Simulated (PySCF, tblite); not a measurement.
# C₄H₇NSi: deprotonation, part 2 of 3

tblite 0.8.0 and PySCF 2.14.0. Atoms count from 0. Earlier steps stand in the parts before.

## 12. Single point (C4H7NSi): M06-2X/ma-def2-SVP in dimethylsulfoxide

Geometry: PBE0-D3(BJ)/def2-SVP.

Job settings and geometry (Å):

```
{"job": {"kind": "sp", "xc": "M06-2X", "basis": "ma-def2-SVP", "grid": 3, "solvent": "dimethylsulfoxide"}, "charge": 0, "multiplicity": 1}
C      3.524809     0.766957     0.528293
C      2.317835     0.702714     0.669077
Si     0.498549     0.552860     0.834613
C     -0.075340    -0.630255    -0.557396
N     -1.249848    -1.037070    -0.810980
C     -2.351726    -0.608979    -0.002003
H      4.592093     0.825252     0.407722
H      0.175177     0.014614     2.189769
H     -0.119205     1.906072     0.699702
H      0.725738    -1.001156    -1.222339
H     -3.102393    -0.119180    -0.643153
H     -2.093190     0.085227     0.824585
H     -2.846354    -1.493483     0.431261
```

The log of the run:

```text
final grid: 158216 points
cycle   1  E = -500.4329668134  dE = -9.021e-04  |g| = 2.392e-02  |ddm| = 3.813e-01
cycle   2  E = -500.4329266371  dE =  4.018e-05  |g| = 3.042e-02  |ddm| = 8.150e-02
cycle   3  E = -500.4331346934  dE = -2.081e-04  |g| = 3.202e-03  |ddm| = 2.998e-02
cycle   4  E = -500.4331380858  dE = -3.392e-06  |g| = 1.302e-03  |ddm| = 9.484e-03
cycle   5  E = -500.4331388077  dE = -7.219e-07  |g| = 3.422e-04  |ddm| = 4.070e-03
cycle   6  E = -500.4331388391  dE = -3.144e-08  |g| = 1.803e-04  |ddm| = 6.955e-04
cycle   7  E = -500.4331388472  dE = -8.098e-09  |g| = 4.398e-05  |ddm| = 2.172e-04
converged SCF energy = -500.4331388472
```

Run time: 20 s. Hardware: 1 thread of Intel Xeon at 2.70GHz, shared host.

## 13. Single point (C₄H₆NSi−, C#C[SiH2][CH-]N=C): M06-2X/ma-def2-SVP in dimethylsulfoxide

Geometry: PBE0-D3(BJ)/def2-SVP.

Job settings and geometry (Å):

```
{"job": {"kind": "sp", "xc": "M06-2X", "basis": "ma-def2-SVP", "grid": 3, "solvent": "dimethylsulfoxide"}, "charge": -1, "multiplicity": 1}
C      3.593778     0.865681     0.443733
C      2.390709     0.727221     0.599275
Si     0.547734     0.482907     0.805113
C     -0.021981    -0.702618    -0.444344
N     -1.284979    -1.137754    -0.609223
C     -2.313043    -0.786649     0.096179
H      4.651578     0.981579     0.300525
H      0.383617     0.135188     2.278217
H     -0.014573     1.897813     0.793139
H      0.737392    -1.101112    -1.132520
H     -2.264398    -0.064672     0.941150
H     -3.302130    -1.210906    -0.130174
```

The log of the run:

```text
final grid: 148408 points
cycle   1  E = -499.9220731310  dE = -2.789e-03  |g| = 6.267e-02  |ddm| = 4.865e-01
cycle   2  E = -499.9212839062  dE =  7.892e-04  |g| = 8.566e-02  |ddm| = 1.699e-01
cycle   3  E = -499.9231608060  dE = -1.877e-03  |g| = 8.280e-03  |ddm| = 7.838e-02
cycle   4  E = -499.9231794414  dE = -1.864e-05  |g| = 3.719e-03  |ddm| = 1.617e-02
cycle   5  E = -499.9231843844  dE = -4.943e-06  |g| = 1.426e-03  |ddm| = 9.858e-03
cycle   6  E = -499.9231849243  dE = -5.399e-07  |g| = 2.960e-04  |ddm| = 2.419e-03
cycle   7  E = -499.9231849555  dE = -3.123e-08  |g| = 7.614e-05  |ddm| = 7.522e-04
cycle   8  E = -499.9231849583  dE = -2.789e-09  |g| = 4.115e-05  |ddm| = 2.753e-04
converged SCF energy = -499.9231849583
```

Wall time 18 s (1 thread of Intel Xeon at 2.70GHz, shared host).

## 14. Optimising the geometry with GFN2-xTB

This step treats C₄H₆NSi−, `C#C/[SiH]=C/[N-]C`.

Job settings and geometry (Å):

```
{"job": {"kind": "relax", "xc": "GFN2-xTB", "basis": "xTB"}, "charge": -1, "multiplicity": 1}
C      3.541100     0.760800     0.523000
C      2.307100     0.711400     0.646100
Si     0.516000     0.545200     0.837800
C     -0.077800    -0.615600    -0.578000
N     -1.253100    -1.040900    -0.799600
C     -2.362700    -0.610700    -0.010800
H      4.592500     0.831100     0.396700
H     -0.107800     1.915100     0.704700
H      0.734700    -1.008000    -1.223600
H     -3.111800    -0.121900    -0.637800
H     -2.100100     0.081300     0.817700
H     -2.854800    -1.500200     0.431100
```

The log of the run:

```text
step      E/eV     max force
  0    -443.14831    3.740
  1    -443.05802    8.544
  2    -443.31657    1.325
  3    -443.34599    0.798
  4    -443.36705    0.425
  5    -443.39226    0.456
  6    -443.39932    0.304
  7    -443.40704    0.267
  8    -443.41139    0.263
  9    -443.41655    0.273
 10    -443.41985    0.214
 11    -443.42255    0.153
 12    -443.42461    0.172
 13    -443.42644    0.141
 14    -443.42773    0.094
 15    -443.42868    0.097
 16    -443.42979    0.125
 17    -443.43143    0.192
 18    -443.43337    0.192
 19    -443.43501    0.112
 20    -443.43615    0.086
 21    -443.43705    0.086
 22    -443.43811    0.134
 23    -443.43950    0.153
 24    -443.44098    0.131
 25    -443.44234    0.114
 26    -443.44379    0.139
 27    -443.44579    0.178
 28    -443.44807    0.173
 29    -443.44991    0.109
 30    -443.45123    0.100
 31    -443.45252    0.104
 32    -443.45418    0.123
 33    -443.45658    0.153
 34    -443.46021    0.138
 35    -443.46548    0.202
 36    -443.47149    0.235
 37    -443.47620    0.216
 38    -443.46797    0.517
 39    -443.48098    0.187
 40    -443.48214    0.140
 41    -443.48350    0.070
 42    -443.48488    0.075
 43    -443.48536    0.063
 44    -443.48653    0.071
 45    -443.48715    0.093
 46    -443.48799    0.101
 47    -443.48861    0.077
 48    -443.48924    0.075
 49    -443.48988    0.077
 50    -443.49061    0.064
 51    -443.49131    0.108
 52    -443.49173    0.103
 53    -443.49231    0.072
 54    -443.49286    0.062
 55    -443.49422    0.103
 56    -443.49546    0.124
 57    -443.49730    0.126
 58    -443.49896    0.123
 59    -443.50105    0.128
 60    -443.50276    0.167
 61    -443.50452    0.207
 62    -443.50654    0.191
 63    -443.50925    0.093
 64    -443.51066    0.103
 65    -443.51197    0.080
 66    -443.51281    0.069
 67    -443.51357    0.069
 68    -443.51420    0.065
 69    -443.51462    0.054
 70    -443.51485    0.052
 71    -443.51504    0.036
 72    -443.51531    0.039
 73    -443.51559    0.048
 74    -443.51585    0.062
 75    -443.51600    0.037
 76    -443.51608    0.025
 77    -443.51611    0.021
 78    -443.51614    0.031
 79    -443.51617    0.025
 80    -443.51619    0.012
 81    -443.51620    0.013
 82    -443.51622    0.020
 83    -443.51626    0.036
 84    -443.51632    0.046
 85    -443.51638    0.037
 86    -443.51642    0.018
 87    -443.51644    0.006
```

Relaxation path: (not every step is listed) (the energy doesn't fall at every step)

```tsv
step	energy from step 0 (eV)	largest force (eV/Å)
0	0.0000	3.7401
1	0.0903	8.5444
2	-0.1683	1.3253
3	-0.1977	0.7978
4	-0.2187	0.4248
5	-0.2440	0.4557
6	-0.2510	0.3042
7	-0.2587	0.2671
8	-0.2631	0.2635
15	-0.2804	0.0972
22	-0.2898	0.1344
29	-0.3016	0.1086
36	-0.3232	0.2351
43	-0.3371	0.0628
50	-0.3423	0.0641
57	-0.3490	0.1255
64	-0.3623	0.1030
71	-0.3667	0.0357
78	-0.3678	0.0307
82	-0.3679	0.0202
83	-0.3680	0.0365
84	-0.3680	0.0457
85	-0.3681	0.0375
86	-0.3681	0.0182
87	-0.3681	0.0064
```

Close pairs (by a distance rule), those that changed most:

```tsv
bond	before (Å)	after (Å)	change (Å)
Si2–C3	1.925	1.828	-0.097
C1–Si2	1.809	1.845	+0.036
C0–C1	1.241	1.207	-0.034
Si2–H7	1.511	1.480	-0.031
C3–N4	1.269	1.301	+0.031
C3–H8	1.109	1.095	-0.014
C5–H11	1.108	1.096	-0.012
C5–H9	1.092	1.102	+0.009
```

The final coordinates are the input of the step that follows.

## 15. Harmonic vibrations with GFN2-xTB

Job settings and geometry (Å):

```
{"job": {"kind": "ir", "xc": "GFN2-xTB", "basis": "xTB"}, "charge": -1, "multiplicity": 1}
C      3.434328     1.017755     0.360640
C      2.249655     0.796677     0.421648
Si     0.513482     0.336145     0.843158
C     -0.045215    -0.854118    -0.426159
N     -1.256070    -1.270456    -0.655045
C     -2.291309    -0.511796    -0.024647
H      4.461224     1.234038     0.233540
H     -0.214405     1.621832     0.762761
H      0.711363    -1.511303    -0.867645
H     -2.349194     0.523511    -0.396377
H     -2.133523    -0.438488     1.067459
H     -3.256972    -0.996209    -0.212005
```

The log of the run:

```text
mode    cm-1     km/mol
  1      71.6      0.20
  2      87.6      1.29
  3     174.8      0.53
  4     194.6      0.43
  5     229.9      0.52
  6     254.7      8.42
  7     366.5     28.54
  8     454.0     28.24
  9     535.9      5.16
 10     553.7     16.14
 11     635.4      5.22
 12     673.1     20.58
 13     709.2     46.00
 14     830.9    114.19
 15     835.0     20.84
 16    1016.3     22.41
 17    1079.5      3.32
 18    1128.6      1.03
 19    1318.2     19.75
 20    1393.4    136.92
 21    1490.5      6.03
 22    1507.5     10.79
 23    1544.6    723.25
 24    2004.6    572.98
 25    2149.4    129.88
 26    2758.1     85.47
 27    2820.6     96.57
 28    2875.2    225.73
 29    2909.7    216.20
 30    3264.2     85.33
ZPE 214.535  H(298)-E 238.458  G(298)-E 130.720 kJ/mol  S 361.35 J/(mol K)
```

Which atoms move in the most intense modes:

```tsv
cm⁻¹	km/mol	atoms
831	114.2	H8 60 %, C3 16 %, H7 14 %
1393	136.9	H10 31 %, H11 24 %, H9 24 %, C5 12 %
1545	723.2	C3 50 %, N4 37 %
2005	573.0	H7 97 %
2149	129.9	C1 56 %, C0 36 %
2821	96.6	H9 82 %
2875	225.7	H8 93 %
2910	216.2	H11 90 %
```

## 16. Optimising the geometry at PBE0-D3(BJ)/def2-SVP

This step treats C₄H₆NSi−, `C#C/[SiH]=C/[N-]C`.

The job, as its differences from that of step 15:

```diff
@@ -1,2 +1,2 @@
-{"job": {"kind": "ir", "xc": "GFN2-xTB", "basis": "xTB"}, "charge": -1, "multiplicity": 1}
+{"job": {"xc": "PBE0", "basis": "def2-SVP", "d3": "d3bj", "grid": 1, "kind": "geom"}, "charge": -1, "multiplicity": 1}
 C      3.434328     1.017755     0.360640
```

The log of the run:

```text
step   0  E = -499.57642019  max force = 0.034975
step   1  E = -499.58365816  max force = 0.008975
step   2  E = -499.58434970  max force = 0.003252
step   3  E = -499.58445119  max force = 0.001055
step   4  E = -499.58446923  max force = 0.000545
step   5  E = -499.58447001  max force = 0.000323
optimisation converged
```

Wall time 37 s (1 thread of Intel Xeon at 2.70GHz, shared host).

Relaxation path:

```tsv
step	energy from step 0 (eV)	largest force component (eV/Å)
0	0.0000	1.7985
1	-0.1970	0.4615
2	-0.2158	0.1672
3	-0.2185	0.0543
4	-0.2190	0.0280
5	-0.2190	0.0166
```

Distances of close pairs at the start and the end, largest changes first:

```tsv
bond	before (Å)	after (Å)	change (Å)
Si2–C3	1.828	1.922	+0.094
Si2–H7	1.480	1.534	+0.055
C1–Si2	1.845	1.885	+0.040
C0–C1	1.207	1.227	+0.020
C0–H6	1.057	1.074	+0.017
C3–H8	1.095	1.111	+0.016
C3–N4	1.301	1.286	-0.014
N4–C5	1.430	1.438	+0.008
```

The end geometry stands in the next job.

```tsv
at the end point	value
point group (found at 0.08 Å tolerance)	C1
rotational constants (GHz, main isotopes)	8.927, 1.360, 1.229
```

## 17. Single point (C₄H₆NSi−, C#C/[SiH]=C/[N-]C): M06-2X/ma-def2-SVP

Geometry: PBE0-D3(BJ)/def2-SVP.

Job settings and geometry (Å):

```
{"job": {"kind": "sp", "xc": "M06-2X", "basis": "ma-def2-SVP", "grid": 3}, "charge": -1, "multiplicity": 1}
C      3.388245     0.953366     0.432191
C      2.202845     0.725213     0.650696
Si     0.444941     0.280195     1.166680
C     -0.001792    -0.838512    -0.330380
N     -1.156331    -1.166251    -0.793694
C     -2.277614    -0.492029    -0.196182
H      4.423552     1.157045     0.233501
H     -0.260821     1.579582     0.757157
H      0.847565    -1.382864    -0.795603
H     -2.332161     0.571366    -0.505116
H     -2.221227    -0.480084     0.915550
H     -3.228042    -0.972819    -0.489650
```

The log of the run:

```text
coarse grid: 47088 points
cycle   1  E = -499.8042704885  dE =  4.961e-01  |g| = 3.735e-01  |ddm| = 4.009e+00
cycle   2  E = -499.8126887235  dE = -8.418e-03  |g| = 3.969e-01  |ddm| = 1.358e+00
cycle   3  E = -499.8527039904  dE = -4.002e-02  |g| = 9.280e-02  |ddm| = 6.441e-01
cycle   4  E = -499.8545959245  dE = -1.892e-03  |g| = 3.832e-02  |ddm| = 1.448e-01
cycle   5  E = -499.8549797360  dE = -3.838e-04  |g| = 1.283e-02  |ddm| = 5.722e-02
cycle   6  E = -499.8550223228  dE = -4.259e-05  |g| = 5.139e-03  |ddm| = 2.837e-02
cycle   7  E = -499.8550307449  dE = -8.422e-06  |g| = 1.393e-03  |ddm| = 8.523e-03
final grid: 148408 points
cycle   8  E = -499.8548209144  dE = -4.506e-06  |g| = 2.232e-03  |ddm| = 2.260e-02
cycle   9  E = -499.8548197629  dE =  1.152e-06  |g| = 3.296e-03  |ddm| = 6.706e-03
cycle  10  E = -499.8548222975  dE = -2.535e-06  |g| = 3.466e-04  |ddm| = 3.900e-03
cycle  11  E = -499.8548223299  dE = -3.245e-08  |g| = 1.450e-04  |ddm| = 6.997e-04
cycle  12  E = -499.8548223364  dE = -6.468e-09  |g| = 8.463e-05  |ddm| = 4.816e-04
converged SCF energy = -499.8548223364
```

It took 17 s on 1 thread of Intel Xeon at 2.70GHz, shared host.

## 18. Single point (C4H6NSi−, C#C/[SiH]=C/[N-]C): M06-2X/ma-def2-SVP in ethanol

Geometry: PBE0-D3(BJ)/def2-SVP.

The job, as its differences from that of step 17:

```diff
@@ -1,2 +1,2 @@
-{"job": {"kind": "sp", "xc": "M06-2X", "basis": "ma-def2-SVP", "grid": 3}, "charge": -1, "multiplicity": 1}
+{"job": {"kind": "sp", "xc": "M06-2X", "basis": "ma-def2-SVP", "grid": 3, "solvent": "ethanol"}, "charge": -1, "multiplicity": 1}
 C      3.388245     0.953366     0.432191
```

The log of the run:

```text
final grid: 148408 points
cycle   1  E = -499.9367013441  dE = -2.260e-03  |g| = 4.648e-02  |ddm| = 7.272e-01
cycle   2  E = -499.9361787302  dE =  5.226e-04  |g| = 6.662e-02  |ddm| = 1.747e-01
cycle   3  E = -499.9373426322  dE = -1.164e-03  |g| = 6.003e-03  |ddm| = 6.390e-02
cycle   4  E = -499.9373528557  dE = -1.022e-05  |g| = 2.529e-03  |ddm| = 2.084e-02
cycle   5  E = -499.9373550500  dE = -2.194e-06  |g| = 1.248e-03  |ddm| = 1.132e-02
cycle   6  E = -499.9373554645  dE = -4.144e-07  |g| = 2.689e-04  |ddm| = 2.860e-03
cycle   7  E = -499.9373554918  dE = -2.732e-08  |g| = 9.529e-05  |ddm| = 7.457e-04
cycle   8  E = -499.9373554969  dE = -5.137e-09  |g| = 2.540e-05  |ddm| = 4.374e-04
converged SCF energy = -499.9373554969
```

It took 18 s on 1 thread of Intel Xeon at 2.70GHz, shared host.

## 19. Single point (C₄H₆NSi−, C#C/[SiH]=C/[N-]C): M06-2X/ma-def2-SVP in dimethylsulfoxide

Geometry: PBE0-D3(BJ)/def2-SVP.

The job, as its differences from that of step 18:

```diff
@@ -1,2 +1,2 @@
-{"job": {"kind": "sp", "xc": "M06-2X", "basis": "ma-def2-SVP", "grid": 3, "solvent": "ethanol"}, "charge": -1, "multiplicity": 1}
+{"job": {"kind": "sp", "xc": "M06-2X", "basis": "ma-def2-SVP", "grid": 3, "solvent": "dimethylsulfoxide"}, "charge": -1, "multiplicity": 1}
 C      3.388245     0.953366     0.432191
```

The log of the run:

```text
final grid: 148408 points
cycle   1  E = -499.9385095350  dE = -2.394e-03  |g| = 4.749e-02  |ddm| = 7.417e-01
cycle   2  E = -499.9379794376  dE =  5.301e-04  |g| = 6.769e-02  |ddm| = 1.802e-01
cycle   3  E = -499.9391813643  dE = -1.202e-03  |g| = 6.192e-03  |ddm| = 6.492e-02
cycle   4  E = -499.9391923697  dE = -1.101e-05  |g| = 2.622e-03  |ddm| = 2.186e-02
cycle   5  E = -499.9391947607  dE = -2.391e-06  |g| = 1.280e-03  |ddm| = 1.184e-02
cycle   6  E = -499.9391951978  dE = -4.371e-07  |g| = 2.773e-04  |ddm| = 2.945e-03
cycle   7  E = -499.9391952274  dE = -2.956e-08  |g| = 9.908e-05  |ddm| = 7.948e-04
cycle   8  E = -499.9391952331  dE = -5.687e-09  |g| = 2.658e-05  |ddm| = 4.722e-04
converged SCF energy = -499.9391952331
```

Wall time 18 s (1 thread of Intel Xeon at 2.70GHz, shared host).

## 20. Optimising the geometry with GFN2-xTB

This step treats C4H6NSi−, `C#C[SiH2]/[C-]=N\C`.

Job settings and geometry (Å):

```
{"job": {"kind": "relax", "xc": "GFN2-xTB", "basis": "xTB"}, "charge": -1, "multiplicity": 1}
C      3.541100     0.760800     0.523000
C      2.307100     0.711400     0.646100
Si     0.516000     0.545200     0.837800
C     -0.077800    -0.615600    -0.578000
N     -1.253100    -1.040900    -0.799600
C     -2.362700    -0.610700    -0.010800
H      4.592500     0.831100     0.396700
H      0.186600     0.023600     2.194800
H     -0.110200     1.899200     0.698500
H     -3.111800    -0.121900    -0.637800
H     -2.100100     0.081300     0.817700
H     -2.854800    -1.500200     0.431100
```

The log of the run:

```text
step      E/eV     max force
  0    -442.97819    4.590
  1    -442.76093   11.209
  2    -443.16898    0.773
  3    -443.19043    0.443
  4    -443.21929    0.424
  5    -443.23086    0.412
  6    -443.25487    0.395
  7    -443.26238    0.336
  8    -443.26740    0.228
  9    -443.27079    0.142
 10    -443.27442    0.167
 11    -443.27744    0.175
 12    -443.28070    0.219
 13    -443.28417    0.227
 14    -443.28727    0.144
 15    -443.28972    0.150
 16    -443.29169    0.144
 17    -443.29332    0.121
 18    -443.29457    0.097
 19    -443.29545    0.081
 20    -443.29626    0.090
 21    -443.29731    0.127
 22    -443.29850    0.130
 23    -443.29952    0.088
 24    -443.30019    0.057
 25    -443.30059    0.055
 26    -443.30090    0.062
 27    -443.30119    0.049
 28    -443.30147    0.055
 29    -443.30174    0.054
 30    -443.30200    0.051
 31    -443.30223    0.050
 32    -443.30239    0.039
 33    -443.30247    0.019
 34    -443.30250    0.016
 35    -443.30253    0.018
 36    -443.30257    0.031
 37    -443.30264    0.043
 38    -443.30276    0.047
 39    -443.30297    0.046
 40    -443.30332    0.069
 41    -443.30407    0.103
 42    -443.30525    0.188
 43    -443.30708    0.197
 44    -443.31328    0.214
 45    -443.31161    0.215
 46    -443.31658    0.086
 47    -443.31824    0.144
 48    -443.31994    0.146
 49    -443.32521    0.156
 50    -443.32711    0.127
 51    -443.32921    0.120
 52    -443.32998    0.155
 53    -443.33153    0.133
 54    -443.33360    0.140
 55    -443.33674    0.143
 56    -443.33942    0.151
 57    -443.34299    0.185
 58    -443.34817    0.206
 59    -443.35758    0.306
 60    -443.37126    0.646
 61    -443.38440    0.517
 62    -443.36833    0.914
 63    -443.39979    0.237
 64    -443.40240    0.145
 65    -443.40547    0.183
 66    -443.40777    0.107
 67    -443.40984    0.114
 68    -443.41399    0.137
 69    -443.41621    0.106
 70    -443.41707    0.151
 71    -443.41819    0.082
 72    -443.41904    0.080
 73    -443.42037    0.113
 74    -443.42175    0.087
 75    -443.42400    0.087
 76    -443.42585    0.122
 77    -443.42714    0.132
 78    -443.42805    0.119
 79    -443.42878    0.059
 80    -443.42922    0.057
 81    -443.42949    0.102
 82    -443.42975    0.050
 83    -443.43010    0.049
 84    -443.43051    0.042
 85    -443.43062    0.028
 86    -443.43068    0.022
 87    -443.43073    0.020
 88    -443.43080    0.022
 89    -443.43091    0.032
 90    -443.43108    0.035
 91    -443.43125    0.030
 92    -443.43135    0.022
 93    -443.43139    0.019
 94    -443.43145    0.019
 95    -443.43157    0.029
 96    -443.43178    0.034
 97    -443.43206    0.047
 98    -443.43235    0.051
 99    -443.43259    0.041
100    -443.43280    0.034
101    -443.43303    0.038
102    -443.43333    0.042
103    -443.43363    0.044
104    -443.43392    0.042
105    -443.43421    0.045
106    -443.43441    0.059
107    -443.43454    0.050
108    -443.43462    0.066
109    -443.43469    0.017
110    -443.43474    0.028
111    -443.43482    0.034
112    -443.43484    0.012
113    -443.43486    0.004
```

The steps of the relaxation: (not every step is listed) (the energy doesn't fall at every step)

```tsv
step	energy from step 0 (eV)	largest force (eV/Å)
0	0.0000	4.5899
1	0.2173	11.2094
2	-0.1908	0.7730
3	-0.2122	0.4427
4	-0.2411	0.4238
5	-0.2527	0.4118
6	-0.2767	0.3952
7	-0.2842	0.3364
8	-0.2892	0.2277
18	-0.3164	0.0970
28	-0.3233	0.0548
38	-0.3246	0.0474
48	-0.3417	0.1465
58	-0.3700	0.2057
68	-0.4358	0.1370
78	-0.4499	0.1186
88	-0.4526	0.0225
98	-0.4542	0.0513
108	-0.4564	0.0663
109	-0.4565	0.0171
110	-0.4565	0.0282
111	-0.4566	0.0343
112	-0.4567	0.0124
113	-0.4567	0.0041
```

Close pairs (by a distance rule), those that changed most:

```tsv
bond	before (Å)	after (Å)	change (Å)
Si2–C3	1.925	1.848	-0.077
C1–Si2	1.809	1.867	+0.058
C0–C1	1.241	1.202	-0.039
Si2–H7	1.491	1.520	+0.030
N4–C5	1.428	1.445	+0.017
C5–H11	1.108	1.098	-0.010
C5–H9	1.092	1.098	+0.006
C3–N4	1.269	1.265	-0.004
```

The next job starts from the end point, and lists it.

## 21. Vibrational analysis with GFN2-xTB

Job settings and geometry (Å):

```
{"job": {"kind": "ir", "xc": "GFN2-xTB", "basis": "xTB"}, "charge": -1, "multiplicity": 1}
C      3.303121     0.234994     0.625400
C      2.146559     0.561713     0.652188
Si     0.347342     1.051838     0.741221
C     -0.390871     0.356944    -0.803817
N     -1.389108    -0.393017    -1.008834
C     -2.213392    -0.957818     0.035310
H      4.317528    -0.060130     0.585128
H      0.172872     0.987829     2.250302
H      0.316748     2.535507     0.528118
H     -3.254398    -0.636556    -0.104689
H     -1.887779    -0.664537     1.054367
H     -2.195819    -2.053410    -0.035259
```

The log of the run:

```text
mode    cm-1     km/mol
  1      48.4      1.32
  2     104.6      4.34
  3     148.6      1.12
  4     195.1      2.32
  5     207.4      0.99
  6     239.3      4.48
  7     376.0     11.18
  8     497.7     59.18
  9     559.4     36.58
 10     606.5     34.90
 11     620.3     14.38
 12     632.9     10.35
 13     652.2     65.79
 14     708.1     36.95
 15     752.3    337.68
 16     907.1    316.19
 17     921.4     32.44
 18    1040.6      0.88
 19    1102.5     11.20
 20    1371.1     48.41
 21    1487.2      2.00
 22    1495.3      1.32
 23    1632.5    236.93
 24    1712.2    725.85
 25    1898.0    631.31
 26    2197.9     21.32
 27    2717.9    144.14
 28    2863.8    120.71
 29    2892.8    197.07
 30    3267.6    103.19
ZPE 202.510  H(298)-E 226.970  G(298)-E 117.673 kJ/mol  S 366.58 J/(mol K)
```

Which atoms move in the most intense modes:

```tsv
cm⁻¹	km/mol	atoms
752	337.7	H7 43 %, Si2 25 %, H8 14 %
907	316.2	H8 39 %, H7 32 %, C5 12 %, N4 11 %
1632	236.9	C3 53 %, N4 43 %
1712	725.9	H7 90 %
1898	631.3	H8 92 %
2718	144.1	H10 93 %
2864	120.7	H9 54 %, H11 38 %
2893	197.1	H11 56 %, H9 40 %
```

(Part 2 of 3 ends here.)
